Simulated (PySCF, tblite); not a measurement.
# C9H24BO6S−, an ion with solvent molecules: NMR shifts and interaction energy, part 2 of 3

tblite 0.8.0 and PySCF 2.14.0. Atoms count from 0, parts from 1.

## 3. NMR shieldings: PBE0/aug-pcSseg-1

What the job is given:

```
{"job": {"kind": "nmr", "xc": "PBE0", "basis": "aug-pcSseg-1"}, "charge": -1, "multiplicity": 1, "parts": [{"atoms": "0-2", "charge": -1, "multiplicity": 1}, {"atoms": "3-5", "charge": 0, "multiplicity": 1}, {"atoms": "6-15", "charge": 0, "multiplicity": 1}, {"atoms": "16-24", "charge": 0, "multiplicity": 1}, {"atoms": "25-27", "charge": 0, "multiplicity": 1}, {"atoms": "28-40", "charge": 0, "multiplicity": 1}]}
O      0.960584     2.191135    -2.096205
B     -0.063327     1.459031    -2.147979
O     -1.074803     0.762044    -2.155772
S      1.013084     5.065937    -2.546266
H      1.003390     3.695699    -2.329903
H      0.151965     4.957374    -3.546780
C     -0.851577     2.962543     0.970530
C     -1.935629     1.989517     1.334844
C     -1.644587     0.570303     0.949558
O     -2.966832     2.328453     1.874611
H     -1.107685     3.970803     1.288119
H      0.097494     2.662333     1.409506
H     -0.716673     2.940623    -0.109178
H     -1.571789     0.515258    -0.140236
H     -0.681667     0.260819     1.347799
H     -2.429871    -0.096544     1.297067
C     -4.029383     2.168485    -1.846035
O     -3.966951     3.415708    -2.507026
C     -2.798594     4.123043    -2.176616
H     -4.107253     2.305422    -0.760464
H     -4.921879     1.665706    -2.215067
H     -3.142462     1.563150    -2.064237
H     -2.782167     4.383044    -1.110844
H     -1.905797     3.530283    -2.405443
H     -2.798562     5.035258    -2.771860
O      2.358469     2.552602     0.168194
H      1.848180     2.299024    -0.633208
H      2.497107     3.497106     0.064716
C      4.045566     2.066938    -3.119470
C      4.402021     3.533876    -3.418532
C      5.466563     3.862507    -2.358881
O      6.026953     2.629628    -1.964108
C      4.935408     1.724982    -1.913892
H      2.992589     1.942770    -2.875138
H      4.285751     1.427164    -3.969568
H      4.814517     3.640915    -4.422667
H      3.541898     4.193003    -3.325084
H      6.275186     4.495104    -2.730153
H      4.997004     4.352751    -1.492938
H      4.376687     1.865514    -0.979568
H      5.343419     0.713738    -1.942256
```

Method: GIAO PBE0/aug-pcSseg-1 NMR shielding, non-relativistic, gas phase.

What it wrote:

```text
coarse grid: 33880 points
cycle   1  E = -1230.1721320757  dE =  1.520e+00  |g| = 1.582e+00  |ddm| = 1.981e+01
cycle   2  E = -1229.2905802426  dE =  8.816e-01  |g| = 2.684e+00  |ddm| = 1.306e+01
cycle   3  E = -1230.6256572252  dE = -1.335e+00  |g| = 3.554e-01  |ddm| = 7.763e+00
cycle   4  E = -1230.6483251547  dE = -2.267e-02  |g| = 1.456e-01  |ddm| = 1.191e+00
cycle   5  E = -1230.6517236957  dE = -3.399e-03  |g| = 4.561e-02  |ddm| = 6.332e-01
cycle   6  E = -1230.6521263968  dE = -4.027e-04  |g| = 1.114e-02  |ddm| = 1.868e-01
cycle   7  E = -1230.6521449596  dE = -1.856e-05  |g| = 5.395e-03  |ddm| = 5.529e-02
cycle   8  E = -1230.6521496906  dE = -4.731e-06  |g| = 1.431e-03  |ddm| = 1.523e-02
final grid: 320008 points
cycle   9  E = -1230.8188301419  dE = -1.577e-04  |g| = 2.346e-02  |ddm| = 1.067e+00
cycle  10  E = -1230.8186582572  dE =  1.719e-04  |g| = 3.882e-02  |ddm| = 1.487e-01
cycle  11  E = -1230.8189299149  dE = -2.717e-04  |g| = 4.885e-03  |ddm| = 8.312e-02
cycle  12  E = -1230.8189344552  dE = -4.540e-06  |g| = 9.207e-04  |ddm| = 1.404e-02
cycle  13  E = -1230.8189345843  dE = -1.290e-07  |g| = 4.053e-04  |ddm| = 5.016e-03
cycle  14  E = -1230.8189346155  dE = -3.127e-08  |g| = 9.692e-05  |ddm| = 1.937e-03
cycle  15  E = -1230.8189346170  dE = -1.483e-09  |g| = 4.741e-05  |ddm| = 5.787e-04
cycle  16  E = -1230.8189346174  dE = -4.006e-10  |g| = 1.255e-05  |ddm| = 1.801e-04
converged SCF energy = -1230.8189346174

GIAO shielding tensors (ppm)
atom      isotropic    diamagn.    paramagn.     s11        s22        s33       span
  0 O      209.040     491.695    -282.655    136.226    175.088    315.805    179.579
  1 B       89.755     225.986    -136.232     24.407     26.100    218.757    194.351
  2 O      213.032     433.420    -220.388    135.708    149.545    353.844    218.136
  3 S      734.992    1061.202    -326.210    635.691    672.967    896.318    260.627
  4 H       18.929      16.418       2.511      3.564      7.149     46.073     42.509
  5 H       32.242      30.993       1.249     25.988     29.003     41.735     15.747
  6 C      149.324     288.196    -138.872    128.575    134.210    185.188     56.613
  7 C      -35.601     247.267    -282.868   -115.355    -96.349    104.901    220.256
  8 C      152.356     289.972    -137.616    129.011    137.270    190.786     61.776
  9 O     -304.729     375.332    -680.060   -841.630   -386.532    313.976   1155.606
 10 H       29.898      28.150       1.748     27.540     29.105     33.051      5.511
 11 H       28.305      44.792     -16.487     25.672     27.367     31.876      6.204
 12 H       28.261      45.183     -16.923     25.776     26.357     32.649      6.873
 13 H       26.076      46.395     -20.319     20.428     23.038     34.762     14.334
 14 H       29.460      46.188     -16.729     26.209     30.172     31.998      5.789
 15 H       30.279      37.060      -6.781     27.455     28.196     35.186      7.732
 16 C      125.044     236.059    -111.015     94.809     97.594    182.729     87.920
 17 O      329.993     359.406     -29.413    308.899    327.575    353.505     44.606
 18 C      122.109     244.038    -121.929     91.617     94.550    180.159     88.541
 19 H       28.540      34.338      -5.798     24.518     27.829     33.274      8.756
 20 H       28.578      16.394      12.184     24.531     27.230     33.973      9.442
 21 H       26.410      43.592     -17.182     22.023     24.130     33.076     11.053
 22 H       28.229      31.909      -3.679     25.236     27.501     31.951      6.715
 23 H       27.590      44.649     -17.059     23.027     24.870     34.873     11.846
 24 H       28.195      14.684      13.512     23.796     27.897     32.893      9.098
 25 O      287.918     479.706    -191.788    272.606    275.538    315.610     43.004
 26 H       24.363      33.465      -9.102     12.685     15.399     45.005     32.320
 27 H       31.811      43.744     -11.932     26.422     28.419     40.593     14.171
 28 C      160.094     219.636     -59.542    132.510    171.654    176.117     43.607
 29 C      157.832     246.181     -88.350    129.912    169.197    174.386     44.474
 30 C      114.193     247.368    -133.174     71.333    103.942    167.305     95.972
 31 O      262.809     406.080    -143.272    189.969    264.326    334.131    144.162
 32 C      113.706     238.827    -125.121     69.429    103.325    168.364     98.935
 33 H       27.704      30.208      -2.505     21.624     22.436     39.052     17.428
 34 H       30.158      25.316       4.842     25.665     27.515     37.295     11.630
 35 H       30.110      24.583       5.528     25.377     27.546     37.409     12.032
 36 H       28.225      18.811       9.414     21.488     24.886     38.301     16.813
 37 H       27.739      19.731       8.008     23.201     26.647     33.370     10.169
 38 H       28.143      22.520       5.623     23.631     27.784     33.012      9.381
 39 H       26.767      31.203      -4.436     20.416     25.507     34.377     13.961
 40 H       27.809      34.978      -7.169     23.477     27.121     32.829      9.352

== part 1 alone, relaxed ==
coarse grid: 3264 points
cycle   1  E = -174.9974392885  dE =  3.040e-01  |g| = 1.073e+00  |ddm| = 2.030e+00
cycle   2  E = -174.5088426657  dE =  4.886e-01  |g| = 1.905e+00  |ddm| = 2.073e+00
cycle   3  E = -175.2186461843  dE = -7.098e-01  |g| = 5.080e-02  |ddm| = 1.488e+00
cycle   4  E = -175.2192156690  dE = -5.695e-04  |g| = 1.586e-02  |ddm| = 5.901e-02
cycle   5  E = -175.2192685053  dE = -5.284e-05  |g| = 3.434e-03  |ddm| = 1.191e-02
cycle   6  E = -175.2192707671  dE = -2.262e-06  |g| = 2.810e-04  |ddm| = 2.788e-03
final grid: 33624 points
cycle   7  E = -175.2584161707  dE = -3.863e-06  |g| = 1.283e-02  |ddm| = 2.285e-02
cycle   8  E = -175.2583614573  dE =  5.471e-05  |g| = 2.196e-02  |ddm| = 1.802e-02
cycle   9  E = -175.2584446651  dE = -8.321e-05  |g| = 1.127e-04  |ddm| = 1.177e-02
cycle  10  E = -175.2584446675  dE = -2.485e-09  |g| = 3.484e-05  |ddm| = 1.040e-04
cycle  11  E = -175.2584446677  dE = -1.405e-10  |g| = 2.204e-05  |ddm| = 3.654e-05
converged SCF energy = -175.2584446677

GIAO shielding tensors (ppm)
atom      isotropic    diamagn.    paramagn.     s11        s22        s33       span
  0 O      290.841     404.540    -113.699    228.692    228.697    415.133    186.440
  1 B       89.432     189.602    -100.170     20.437     20.438    227.421    206.984
  2 O      290.836     404.541    -113.705    228.685    228.689    415.133    186.449

== part 2 alone, relaxed ==
coarse grid: 2864 points
cycle   1  E = -399.2146141002  dE = -6.521e-02  |g| = 1.566e-01  |ddm| = 1.513e+00
cycle   2  E = -399.2167159630  dE = -2.102e-03  |g| = 1.550e-01  |ddm| = 4.520e-01
cycle   3  E = -399.2238018634  dE = -7.086e-03  |g| = 1.032e-02  |ddm| = 2.126e-01
cycle   4  E = -399.2238101931  dE = -8.330e-06  |g| = 6.170e-04  |ddm| = 5.663e-03
final grid: 22496 points
cycle   5  E = -399.2315289984  dE = -5.302e-06  |g| = 2.643e-03  |ddm| = 1.574e-02
cycle   6  E = -399.2315292432  dE = -2.448e-07  |g| = 2.314e-03  |ddm| = 6.062e-03
cycle   7  E = -399.2315303867  dE = -1.144e-06  |g| = 9.647e-05  |ddm| = 2.984e-03
cycle   8  E = -399.2315303899  dE = -3.208e-09  |g| = 1.720e-05  |ddm| = 1.241e-04
cycle   9  E = -399.2315303900  dE = -1.027e-10  |g| = 2.439e-06  |ddm| = 1.767e-05
converged SCF energy = -399.2315303900

GIAO shielding tensors (ppm)
atom      isotropic    diamagn.    paramagn.     s11        s22        s33       span
  0 S      736.642    1058.364    -321.722    601.227    679.483    929.216    327.988
  1 H       31.014      29.545       1.468     24.327     26.806     41.908     17.581
  2 H       31.010      29.539       1.471     24.324     26.804     41.902     17.578

== part 3 alone, relaxed ==
coarse grid: 8064 points
cycle   1  E = -192.7586437830  dE =  4.251e-01  |g| = 7.755e-01  |ddm| = 4.055e+00
cycle   2  E = -192.3951090320  dE =  3.635e-01  |g| = 1.573e+00  |ddm| = 2.317e+00
cycle   3  E = -192.8757814064  dE = -4.807e-01  |g| = 1.600e-01  |ddm| = 1.804e+00
cycle   4  E = -192.8814849879  dE = -5.704e-03  |g| = 4.603e-02  |ddm| = 2.043e-01
cycle   5  E = -192.8819723420  dE = -4.874e-04  |g| = 5.069e-03  |ddm| = 4.589e-02
cycle   6  E = -192.8819768002  dE = -4.458e-06  |g| = 1.546e-03  |ddm| = 7.438e-03
final grid: 77064 points
cycle   7  E = -192.9168551621  dE = -2.568e-06  |g| = 1.302e-02  |ddm| = 5.477e-02
cycle   8  E = -192.9167630270  dE =  9.214e-05  |g| = 2.576e-02  |ddm| = 3.355e-02
cycle   9  E = -192.9168868552  dE = -1.238e-04  |g| = 1.681e-03  |ddm| = 2.296e-02
cycle  10  E = -192.9168874562  dE = -6.010e-07  |g| = 1.316e-04  |ddm| = 1.277e-03
cycle  11  E = -192.9168874602  dE = -4.077e-09  |g| = 3.029e-05  |ddm| = 3.204e-04
cycle  12  E = -192.9168874605  dE = -2.409e-10  |g| = 9.269e-06  |ddm| = 7.557e-05
converged SCF energy = -192.9168874605

GIAO shielding tensors (ppm)
atom      isotropic    diamagn.    paramagn.     s11        s22        s33       span
  0 C      154.442     272.053    -117.611    134.264    136.947    192.114     57.851
  1 C      -25.392     234.842    -260.233   -110.649    -68.468    102.942    213.591
  2 C      154.486     272.101    -117.615    134.342    136.987    192.128     57.786
  3 O     -333.477     380.651    -714.128   -906.422   -415.413    321.403   1227.826
  4 H       29.744      30.974      -1.230     26.812     28.061     34.360      7.547
  5 H       29.286      30.246      -0.960     26.329     29.671     31.856      5.527
  6 H       29.478      29.817      -0.339     26.837     28.775     32.821      5.984
  7 H       29.286      30.251      -0.965     26.324     29.686     31.849      5.526
  8 H       29.479      29.824      -0.346     26.844     28.761     32.831      5.988
  9 H       29.744      30.968      -1.224     26.811     28.058     34.363      7.551

== part 4 alone, relaxed ==
coarse grid: 6984 points
cycle   1  E = -154.7569260912  dE =  1.671e-01  |g| = 4.934e-01  |ddm| = 2.971e+00
cycle   2  E = -154.6905324441  dE =  6.639e-02  |g| = 7.799e-01  |ddm| = 9.229e-01
cycle   3  E = -154.8039107104  dE = -1.134e-01  |g| = 5.207e-02  |ddm| = 5.991e-01
cycle   4  E = -154.8043427430  dE = -4.320e-04  |g| = 1.882e-02  |ddm| = 4.260e-02
cycle   5  E = -154.8044247213  dE = -8.198e-05  |g| = 4.650e-03  |ddm| = 1.722e-02
cycle   6  E = -154.8044294184  dE = -4.697e-06  |g| = 3.925e-04  |ddm| = 4.631e-03
final grid: 65856 points
cycle   7  E = -154.8332441958  dE = -1.446e-05  |g| = 1.018e-02  |ddm| = 3.855e-02
cycle   8  E = -154.8332270318  dE =  1.716e-05  |g| = 1.434e-02  |ddm| = 1.432e-02
cycle   9  E = -154.8332631669  dE = -3.614e-05  |g| = 1.360e-03  |ddm| = 8.644e-03
cycle  10  E = -154.8332635800  dE = -4.131e-07  |g| = 7.418e-05  |ddm| = 1.170e-03
cycle  11  E = -154.8332635812  dE = -1.173e-09  |g| = 2.244e-05  |ddm| = 1.340e-04
cycle  12  E = -154.8332635813  dE = -1.144e-10  |g| = 3.313e-06  |ddm| = 3.173e-05
converged SCF energy = -154.8332635813

GIAO shielding tensors (ppm)
atom      isotropic    diamagn.    paramagn.     s11        s22        s33       span
  0 C      123.942     258.793    -134.851     93.332     95.023    183.471     90.139
  1 O      328.227     401.077     -72.850    313.701    320.231    350.748     37.047
  2 C      123.924     258.789    -134.866     93.295     95.039    183.436     90.141
  3 H       28.334      29.785      -1.451     24.984     26.438     33.580      8.596
  4 H       27.855      29.785      -1.930     24.360     25.690     33.514      9.154
  5 H       28.338      29.802      -1.464     24.990     26.439     33.585      8.595
  6 H       28.336      29.799      -1.463     24.987     26.440     33.581      8.594
  7 H       28.332      29.782      -1.450     24.981     26.439     33.576      8.596
  8 H       27.853      29.790      -1.937     24.355     25.690     33.513      9.159

== part 5 alone, relaxed ==
coarse grid: 2328 points
cycle   1  E = -76.2564317164  dE = -7.784e-03  |g| = 6.345e-01  |ddm| = 1.440e+00
cycle   2  E = -76.1527376903  dE =  1.037e-01  |g| = 9.839e-01  |ddm| = 1.045e+00
cycle   3  E = -76.3293126814  dE = -1.766e-01  |g| = 3.085e-02  |ddm| = 6.490e-01
cycle   4  E = -76.3294930729  dE = -1.804e-04  |g| = 4.890e-03  |ddm| = 2.369e-02
cycle   5  E = -76.3294967507  dE = -3.678e-06  |g| = 7.240e-04  |ddm| = 2.733e-03
final grid: 21952 points
cycle   6  E = -76.3442055984  dE = -6.534e-06  |g| = 4.289e-03  |ddm| = 8.031e-03
cycle   7  E = -76.3442021301  dE =  3.468e-06  |g| = 6.200e-03  |ddm| = 6.237e-03
cycle   8  E = -76.3442085590  dE = -6.429e-06  |g| = 1.115e-04  |ddm| = 3.666e-03
cycle   9  E = -76.3442085615  dE = -2.511e-09  |g| = 6.594e-06  |ddm| = 1.062e-04
cycle  10  E = -76.3442085616  dE = -1.590e-11  |g| = 1.140e-06  |ddm| = 6.993e-06
converged SCF energy = -76.3442085616

GIAO shielding tensors (ppm)
atom      isotropic    diamagn.    paramagn.     s11        s22        s33       span
  0 O      325.228     391.740     -66.512    295.930    316.711    363.045     67.115
  1 H       30.730      30.696       0.034     23.476     24.971     43.745     20.269
  2 H       30.735      30.706       0.029     23.479     24.973     43.753     20.274

== part 6 alone, relaxed ==
coarse grid: 10392 points
cycle   1  E = -232.0617520425  dE =  5.908e-01  |g| = 5.403e-01  |ddm| = 4.765e+00
cycle   2  E = -231.9927299801  dE =  6.902e-02  |g| = 8.230e-01  |ddm| = 1.591e+00
cycle   3  E = -232.1201859766  dE = -1.275e-01  |g| = 7.773e-02  |ddm| = 1.079e+00
cycle   4  E = -232.1211652444  dE = -9.793e-04  |g| = 3.281e-02  |ddm| = 1.277e-01
cycle   5  E = -232.1214130560  dE = -2.478e-04  |g| = 6.578e-03  |ddm| = 5.128e-02
cycle   6  E = -232.1214220556  dE = -9.000e-06  |g| = 5.359e-04  |ddm| = 1.362e-02
final grid: 99016 points
cycle   7  E = -232.1632083248  dE = -2.589e-05  |g| = 1.197e-02  |ddm| = 1.261e-01
cycle   8  E = -232.1631775084  dE =  3.082e-05  |g| = 1.772e-02  |ddm| = 3.264e-02
cycle   9  E = -232.1632361102  dE = -5.860e-05  |g| = 1.373e-03  |ddm| = 1.976e-02
cycle  10  E = -232.1632365236  dE = -4.134e-07  |g| = 1.945e-04  |ddm| = 1.976e-03
cycle  11  E = -232.1632365313  dE = -7.686e-09  |g| = 3.297e-05  |ddm| = 4.714e-04
cycle  12  E = -232.1632365315  dE = -2.005e-10  |g| = 1.157e-05  |ddm| = 9.547e-05
converged SCF energy = -232.1632365315

GIAO shielding tensors (ppm)
atom      isotropic    diamagn.    paramagn.     s11        s22        s33       span
  0 C      156.567     258.128    -101.561    131.491    164.659    173.551     42.059
  1 C      159.225     259.826    -100.601    129.450    173.202    175.023     45.573
  2 C      115.849     249.864    -134.015     70.719    105.587    171.242    100.524
  3 O      270.539     391.944    -121.406    192.316    265.388    353.913    161.597
  4 C      114.038     253.276    -139.238     71.604    107.431    163.079     91.475
  5 H       29.844      30.088      -0.244     25.810     27.095     36.627     10.816
  6 H       29.806      30.645      -0.838     24.799     27.650     36.969     12.170
  7 H       29.671      31.495      -1.824     25.344     27.145     36.524     11.180
  8 H       29.759      31.768      -2.009     24.885     27.780     36.613     11.728
  9 H       27.466      28.811      -1.345     22.772     26.350     33.277     10.506
 10 H       27.694      26.539       1.155     22.555     26.950     33.575     11.020
 11 H       28.044      27.591       0.453     22.819     26.880     34.432     11.613
 12 H       27.513      27.579      -0.066     23.280     26.158     33.101      9.821
```

Wall time 15 min (1 thread of Arm Neoverse V2, shared host); peak memory 5.5 GiB.

The references, computed at this level on geometries of the same kind, shield at (ppm): 1H TMS 31.66, 13C TMS 187.4, 17O H2O 325.2, 11B BF3·OEt2 99.6. Their shielding less the atom's gives the shift. The references are single molecules in the gas phase, so shifts against H2O, NH3, PH3, H3PO4 or CFCl3 are not on the usual liquid scales and can be off by tens of ppm.

```tsv
atoms	environment	σ (ppm)	δ (ppm)
C7	carbon bonded to 2 C, O	-35.6	223.0
C32	carbon bonded to C, O, 2 H	113.7	73.6
C30	carbon bonded to C, O, 2 H	114.2	73.2
C18	carbon bonded to O, 3 H	122.1	65.2
C16	carbon bonded to O, 3 H	125.0	62.3
C6	carbon bonded to C, 3 H	149.3	38.0
C8	carbon bonded to C, 3 H	152.4	35.0
C29	carbon bonded to 2 C, 2 H	157.8	29.5
C28	carbon bonded to 2 C, 2 H	160.1	27.3
H4	hydrogen on a sulfur	18.93	12.73
H26	hydrogen on an oxygen	24.36	7.30
H13	hydrogen on a carbon bonded to C	26.08	5.59
H21	hydrogen on a carbon bonded to O	26.41	5.25
H39	hydrogen on a carbon bonded to C, O	26.77	4.90
H23	hydrogen on a carbon bonded to O	27.59	4.07
H33	hydrogen on a carbon bonded to 2 C	27.70	3.96
H37	hydrogen on a carbon bonded to C, O	27.74	3.92
H40	hydrogen on a carbon bonded to C, O	27.81	3.85
H38	hydrogen on a carbon bonded to C, O	28.14	3.52
H24	hydrogen on a carbon bonded to O	28.20	3.47
H36	hydrogen on a carbon bonded to 2 C	28.22	3.44
H22	hydrogen on a carbon bonded to O	28.23	3.43
H12	hydrogen on a carbon bonded to C	28.26	3.40
H11	hydrogen on a carbon bonded to C	28.31	3.36
H19	hydrogen on a carbon bonded to O	28.54	3.12
H20	hydrogen on a carbon bonded to O	28.58	3.09
H14	hydrogen on a carbon bonded to C	29.46	2.20
H10	hydrogen on a carbon bonded to C	29.90	1.76
H35	hydrogen on a carbon bonded to 2 C	30.11	1.55
H34	hydrogen on a carbon bonded to 2 C	30.16	1.50
H15	hydrogen on a carbon bonded to C	30.28	1.38
H27	hydrogen on an oxygen	31.81	-0.15
H5	hydrogen on a sulfur	32.24	-0.58
O9	oxygen bonded to C	-304.7	629.9
O0	oxygen bonded to B	209.0	116.1
O2	oxygen bonded to B	213.0	112.1
O31	oxygen bonded to 2 C	262.8	62.4
O25	oxygen bonded to 2 H	287.9	37.3
O17	oxygen bonded to 2 C	330.0	-4.8
B1	boron bonded to 2 O	89.8	9.9
```

The run also stored atomic charges by several schemes (e):

```tsv
atoms	IAO	Hirshfeld	ESP fit
O0	-0.62	-0.29	-0.52
B1	0.51	0.27	0.62
O2	-0.61	-0.39	-0.73
S3	-0.38	-0.19	-0.49
C6	-0.48	-0.14	-0.48
C7	0.41	0.17	0.81
C8	-0.49	-0.15	-0.76
O9	-0.47	-0.27	-0.59
C16	-0.22	-0.06	-0.32
O17	-0.42	-0.17	-0.23
C18	-0.19	-0.06	-0.38
O25	-0.76	-0.32	-0.88
C28	-0.29	-0.09	0.02
C29	-0.29	-0.09	0.08
C30	-0.05	-0.02	0.08
O31	-0.43	-0.18	-0.43
C32	-0.07	-0.02	0.02
```

Mulliken charges and Mayer bond orders break down with diffuse functions, so they are left out here.

With diffuse functions Mulliken charges and Mayer bond orders lose their meaning; the other schemes are steadier.

Ring of atoms C28, C29, C30, O31, C32: NICS(0) -7.8, NICS(1) -3.3, NICS(1)zz -7.9 ppm (means of both faces).

What binding changes (parts relaxed alone, same level, their own basis):

```tsv
atom	σ alone (ppm)	σ in the cluster	shift on binding (ppm)
O0	290.84	209.04	+81.80
O2	290.84	213.03	+77.80
O25	325.23	287.92	+37.31
O9	-333.48	-304.73	-28.75
C7	-25.39	-35.60	+10.21
H4	31.01	18.93	+12.08
H26	30.73	24.36	+6.37
H13	29.29	26.08	+3.21
H33	29.84	27.70	+2.14
```

(Part 2 of 3 ends here.)
